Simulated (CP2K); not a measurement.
# PBE0/TZV2P-MOLOPT-PBE0-GTH (core potential) run of AlNH4O2 (SMILES [NH2][Al]([OH])[OH])

What is the energy change on altering one bond length of AlNH4O2 at PBE0/TZV2P-MOLOPT-PBE0-GTH (core potential)? 

Program for the calculation: CP2K 2026.2.

2 further runs of the same task are left out: 2 set aside as unsound or not needed.

## 1. The system as given

AlNH4O2: 8 atoms, total charge 0, spin state singlet. SMILES: `[NH2][Al]([OH])[OH]`. The shape is that of a PBE0-D4/def2-TZVP optimisation. This is one conformer, not always the lowest.

Bond lengths: N1–Al2 1.760 Å, Al2–O3 1.695 Å, Al2–O4 1.692 Å, N1–H5 1.005 Å, N1–H6 1.006 Å, O3–H7 0.954 Å, O4–H8 0.955 Å. Angles: N1–Al2–O3 123.6°, N1–Al2–O4 117.6°, O3–Al2–O4 118.8°, Al2–N1–H5 126.0°, Al2–N1–H6 123.5°, Al2–O3–H7 124.8°, Al2–O4–H8 122.2°, H5–N1–H6 110.5°.

## 2. A single-point energy at PBE0/TZV2P-MOLOPT-PBE0-GTH (core potential)

Input file mol.inp:

```
&GLOBAL
    PROJECT mol
    RUN_TYPE ENERGY
    PRINT_LEVEL MEDIUM
&END GLOBAL

&FORCE_EVAL
    METHOD QUICKSTEP
    &DFT
        BASIS_SET_FILE_NAME BASIS_MOLOPT_UZH
        BASIS_SET_FILE_NAME BASIS_ADMM_UZH
        POTENTIAL_FILE_NAME POTENTIAL_UZH
        CHARGE 0
        MULTIPLICITY 1
        ! Quickstep
        &QS
            METHOD GPW
            EPS_DEFAULT 1.0E-10
        &END QS
        ! real-space grids
        &MGRID
            CUTOFF 400
            REL_CUTOFF 50
            NGRIDS 4
        &END MGRID
        ! cluster boundary conditions
        &POISSON
            PERIODIC NONE
            POISSON_SOLVER MULTIPOLE
        &END POISSON
        ! self-consistent field
        &SCF
            SCF_GUESS ATOMIC
            EPS_SCF 1.0E-06
            MAX_SCF 150
            ADDED_MOS 10
            &DIAGONALIZATION
                ALGORITHM STANDARD
            &END DIAGONALIZATION
            &MIXING
                METHOD DIRECT_P_MIXING
                ALPHA 0.4
            &END MIXING
        &END SCF
        ! functional
        &XC
            &XC_FUNCTIONAL
                &PBE
                    SCALE_X 0.75
                    SCALE_C 1.0
                &END PBE
            &END XC_FUNCTIONAL
            &HF
                FRACTION 0.25
                &SCREENING
                    EPS_SCHWARZ 1.0E-09
                    SCREEN_ON_INITIAL_P F
                &END SCREENING
                &INTERACTION_POTENTIAL
                    POTENTIAL_TYPE COULOMB
                &END INTERACTION_POTENTIAL
                &MEMORY
                    MAX_MEMORY 1050
                &END MEMORY
            &END HF
        &END XC
        &AUXILIARY_DENSITY_MATRIX_METHOD
            ADMM_TYPE ADMMS
            EXCH_CORRECTION_FUNC PBEX
        &END AUXILIARY_DENSITY_MATRIX_METHOD
        &PRINT
            &MOMENTS
                PERIODIC F
                REFERENCE COM
                MAX_MOMENT 1
            &END MOMENTS
            &MO ON
                ENERGIES T
                OCCUPATION_NUMBERS T
                NDIGITS 6
                &EACH
                    QS_SCF 0
                &END EACH
                ADD_LAST NUMERIC
            &END MO
            &HIRSHFELD OFF
            &END HIRSHFELD
        &END PRINT
    &END DFT
    &SUBSYS
        &CELL
            ABC [angstrom] 10.7 11.6 8.2
            PERIODIC NONE
        &END CELL
        &COORD
            UNIT bohr
            N     -0.8568018     2.5906255     0.3004665
            Al     0.0413850    -0.5939409    -0.0287238
            O      2.9657362    -1.5233082    -0.9465638
            O     -2.1544768    -2.8272193     0.6126492
            H      0.2509556     4.1007057    -0.0170075
            H     -2.5938381     3.1407248     0.8460304
            H      4.3218036    -0.4040234    -1.3468078
            H     -1.8005311    -4.5916565     0.4746992
        &END COORD
        &TOPOLOGY
            &CENTER_COORDINATES
            &END CENTER_COORDINATES
        &END TOPOLOGY
        &KIND N
            BASIS_SET ORB TZV2P-MOLOPT-PBE0-GTH-q5
            BASIS_SET AUX_FIT admm-tzp-q5
            POTENTIAL GTH-PBE0-q5
        &END KIND
        &KIND Al
            BASIS_SET ORB TZV2P-MOLOPT-PBE0-GTH-q3
            BASIS_SET AUX_FIT admm-tzp-q3
            POTENTIAL GTH-PBE0-q3
        &END KIND
        &KIND O
            BASIS_SET ORB TZV2P-MOLOPT-PBE0-GTH-q6
            BASIS_SET AUX_FIT admm-tzp-q6
            POTENTIAL GTH-PBE0-q6
        &END KIND
        &KIND H
            BASIS_SET ORB TZV2P-MOLOPT-PBE0-GTH-q1
            BASIS_SET AUX_FIT admm-tzp-q1
            POTENTIAL GTH-PBE0-q1
        &END KIND
    &END SUBSYS
&END FORCE_EVAL
```

The run is started by

```bash
$ OMP_NUM_THREADS=1 cp2k.psmp -i mol.inp > mol.out 2>&1
```

Standard output:

```text
CP2K| version string:                                       CP2K version 2026.2
[...]
 GLOBAL| Method name                                                        CP2K
[...]
 GLOBAL| Run type                                                         ENERGY
[...]
 DFT| Spin restricted Kohn-Sham (RKS) calculation                            RKS
 DFT| Multiplicity                                                             1
[...]
 DFT| Charge                                                                   0
[...]
 FUNCTIONAL| PBE:
 QS| Method:                                                                 GPW
[...]
 QS| Density cutoff [a.u.]:                                                200.0
[...]
 QS| Relative density cutoff [a.u.]:                                        25.0
[...]
                             - Atoms:                                          8
[...]
                             - Spherical basis functions:                    172
[...]
 Number of electrons:                                                         24
[...]
     1 P_Mix/Diag. 0.40E+00    7.3     1.58089663       -44.1501783482 -4.42E+01
[...]
    15 DIIS/Diag.  0.24E-05    3.9     0.00000077       -46.5357396810 -5.63E-12
  *** SCF run converged in    15 steps ***
[...]
  Overlap energy of the core charge distribution:               0.00000034794845
  Self energy of the core charge distribution:               -118.28377900478247
  Core Hamiltonian energy:                                     34.34257780257425
  Hartree energy:                                              49.26758511489457
  Exchange-correlation energy:                                 -9.11347985623033
  Hartree-Fock Exchange energy:                                -2.74864408543762
  Total energy:                                               -46.53573968103314
[...]
                     Mulliken Population Analysis
 #  Atom  Element  Kind  Atomic population                           Net charge
       1     N        1          5.488411                             -0.488411
       2     Al       2          1.905578                              1.094422
       3     O        3          6.518103                             -0.518103
       4     O        3          6.520737                             -0.520737
       5     H        4          0.910996                              0.089004
       6     H        4          0.903351                              0.096649
       7     H        4          0.878848                              0.121152
       8     H        4          0.873976                              0.126024
 # Total charge                             24.000000                  0.000000
[...]
  Dipole moment [Debye]
    X=  0.9617417E+00 Y=  0.1350433E+01 Z= -0.2783474E+00  Total=      1.6810986
 ENERGY| Total FORCE_EVAL ( QS ) energy [hartree]            -46.535739681033135
[...]
```

It took 72 s on 1 thread of Intel Xeon Platinum 8375C at 2.90GHz (Ice Lake), shared host; peak memory 1 GiB.

## 3. The distorted shape, same level

Input file calc.inp:

```
&GLOBAL
  PROJECT_NAME calc
  RUN_TYPE ENERGY
  PRINT_LEVEL MEDIUM
&END GLOBAL

&FORCE_EVAL
  METHOD QS
  &DFT
    BASIS_SET_FILE_NAME BASIS_MOLOPT_UZH
    BASIS_SET_FILE_NAME BASIS_ADMM_UZH
    POTENTIAL_FILE_NAME POTENTIAL_UZH
    &QS
      METHOD GPW
      EPS_DEFAULT 1.0E-10
    &END QS
    &MGRID
      CUTOFF 400
      REL_CUTOFF 50
      NGRIDS 4
    &END MGRID
    &POISSON
      PERIODIC NONE
      POISSON_SOLVER MULTIPOLE
    &END POISSON
    &SCF
      SCF_GUESS ATOMIC
      EPS_SCF 1.0E-06
      MAX_SCF 80
      ADDED_MOS 5
      &DIAGONALIZATION
        ALGORITHM STANDARD
      &END DIAGONALIZATION
      &MIXING
        METHOD DIRECT_P_MIXING
        ALPHA 0.4
      &END MIXING
    &END SCF
    &XC
      &XC_FUNCTIONAL
        &PBE
          SCALE_X 0.75
          SCALE_C 1.0
        &END PBE
      &END XC_FUNCTIONAL
      &HF
        FRACTION 0.25
        &SCREENING
          EPS_SCHWARZ 1.0E-09
        &END SCREENING
        &MEMORY
          MAX_MEMORY 1050
        &END MEMORY
      &END HF
    &END XC
    &AUXILIARY_DENSITY_MATRIX_METHOD
      ADMM_TYPE ADMMS
      EXCH_CORRECTION_FUNC PBEX
    &END AUXILIARY_DENSITY_MATRIX_METHOD
    &PRINT
      &MOMENTS
        PERIODIC F
        REFERENCE COM
        MAX_MOMENT 1
      &END MOMENTS
      &MO ON
        ENERGIES T
        OCCUPATION_NUMBERS T
        NDIGITS 6
        &EACH
          QS_SCF 0
        &END EACH
        ADD_LAST NUMERIC
      &END MO
      &HIRSHFELD OFF
      &END HIRSHFELD
    &END PRINT
  &END DFT
  &SUBSYS
    &CELL
      ABC 11.1 11.6 8.3
      PERIODIC NONE
    &END CELL
    &COORD
      UNIT bohr
      N     -1.7340902     2.8694301     0.5758128
      Al    -0.8359033    -0.3151364     0.2466225
      O      2.9657362    -1.5233082    -0.9465638
      O     -3.0317651    -2.5484147     0.8879955
      H     -0.6263327     4.3795102     0.2583388
      H     -3.4711264     3.4195293     1.1213767
      H      4.3218036    -0.4040234    -1.3468078
      H     -2.6778194    -4.3128520     0.7500455
    &END COORD
    &TOPOLOGY
      &CENTER_COORDINATES
      &END CENTER_COORDINATES
    &END TOPOLOGY
    &KIND N
      BASIS_SET ORB TZV2P-MOLOPT-PBE0-GTH-q5
      BASIS_SET AUX_FIT admm-tzp-q5
      POTENTIAL GTH-PBE0-q5
    &END KIND
    &KIND Al
      BASIS_SET ORB TZV2P-MOLOPT-PBE0-GTH-q3
      BASIS_SET AUX_FIT admm-tzp-q3
      POTENTIAL GTH-PBE0-q3
    &END KIND
    &KIND O
      BASIS_SET ORB TZV2P-MOLOPT-PBE0-GTH-q6
      BASIS_SET AUX_FIT admm-tzp-q6
      POTENTIAL GTH-PBE0-q6
    &END KIND
    &KIND H
      BASIS_SET ORB TZV2P-MOLOPT-PBE0-GTH-q1
      BASIS_SET AUX_FIT admm-tzp-q1
      POTENTIAL GTH-PBE0-q1
    &END KIND
  &END SUBSYS
&END FORCE_EVAL
```

The run is started by

```bash
$ OMP_NUM_THREADS=1 cp2k.psmp calc.inp > calc.out
```

Standard output, shortened:

```text
CP2K| version string:                                       CP2K version 2026.2
[...]
 GLOBAL| Method name                                                        CP2K
[...]
 GLOBAL| Run type                                                         ENERGY
[...]
 DFT| Spin restricted Kohn-Sham (RKS) calculation                            RKS
 DFT| Multiplicity                                                             1
[...]
 DFT| Charge                                                                   0
[...]
 FUNCTIONAL| PBE:
 QS| Method:                                                                 GPW
[...]
 QS| Density cutoff [a.u.]:                                                200.0
[...]
 QS| Relative density cutoff [a.u.]:                                        25.0
[...]
                             - Atoms:                                          8
[...]
                             - Spherical basis functions:                    172
[...]
 Number of electrons:                                                         24
[...]
     1 P_Mix/Diag. 0.40E+00    6.7     1.50628626       -43.9981195994 -4.40E+01
[...]
    16 DIIS/Diag.  0.80E-06    4.3     0.00000035       -46.4729551758 -1.03E-11
  *** SCF run converged in    16 steps ***
[...]
  Overlap energy of the core charge distribution:               0.00000034270229
  Self energy of the core charge distribution:               -118.28377900478247
  Core Hamiltonian energy:                                     33.98424675171969
  Hartree energy:                                              49.57285219666852
  Exchange-correlation energy:                                 -9.03060036220813
  Hartree-Fock Exchange energy:                                -2.71567509987591
  Total energy:                                               -46.47295517577603
[...]
                     Mulliken Population Analysis
 #  Atom  Element  Kind  Atomic population                           Net charge
       1     N        1          5.461815                             -0.461815
       2     Al       2          1.844123                              1.155877
       3     O        3          6.662408                             -0.662408
[...]
  Dipole moment [Debye]
    X= -0.1045299E+01 Y=  0.1812410E+01 Z=  0.3635300E+00  Total=      2.1235895
 ENERGY| Total FORCE_EVAL ( QS ) energy [hartree]            -46.472955175776029
[...]
```

Run time: 78 s. Hardware: 1 thread of Intel Xeon Platinum 8375C at 2.90GHz (Ice Lake), shared host; peak memory 1 GiB.

## 4. Outcome

At PBE0/TZV2P-MOLOPT-PBE0-GTH (core potential):

| quantity | value |
| --- | --- |
| first shape: total energy | -46.53574 Eh |
| first shape: dipole moment | 1.68 D |
| first shape: HOMO energy | -7.37 eV |
| first shape: LUMO energy | -0.03 eV |
| first shape: HOMO–LUMO gap | 7.34 eV |
| distorted shape: total energy | -46.47296 Eh |
| distorted shape: dipole moment | 2.12 D |
| distorted shape: HOMO energy | -7.44 eV |
| distorted shape: LUMO energy | -1.09 eV |
| distorted shape: HOMO–LUMO gap | 6.35 eV |
| energy change with the Al2–O3 bond stretched from 1.695 to 2.203 Å | 1.708 eV |

**Reading.** With the Al2–O3 bond stretched from 1.695 to 2.203 Å the energy rises by 1.71 eV (165 kJ/mol).
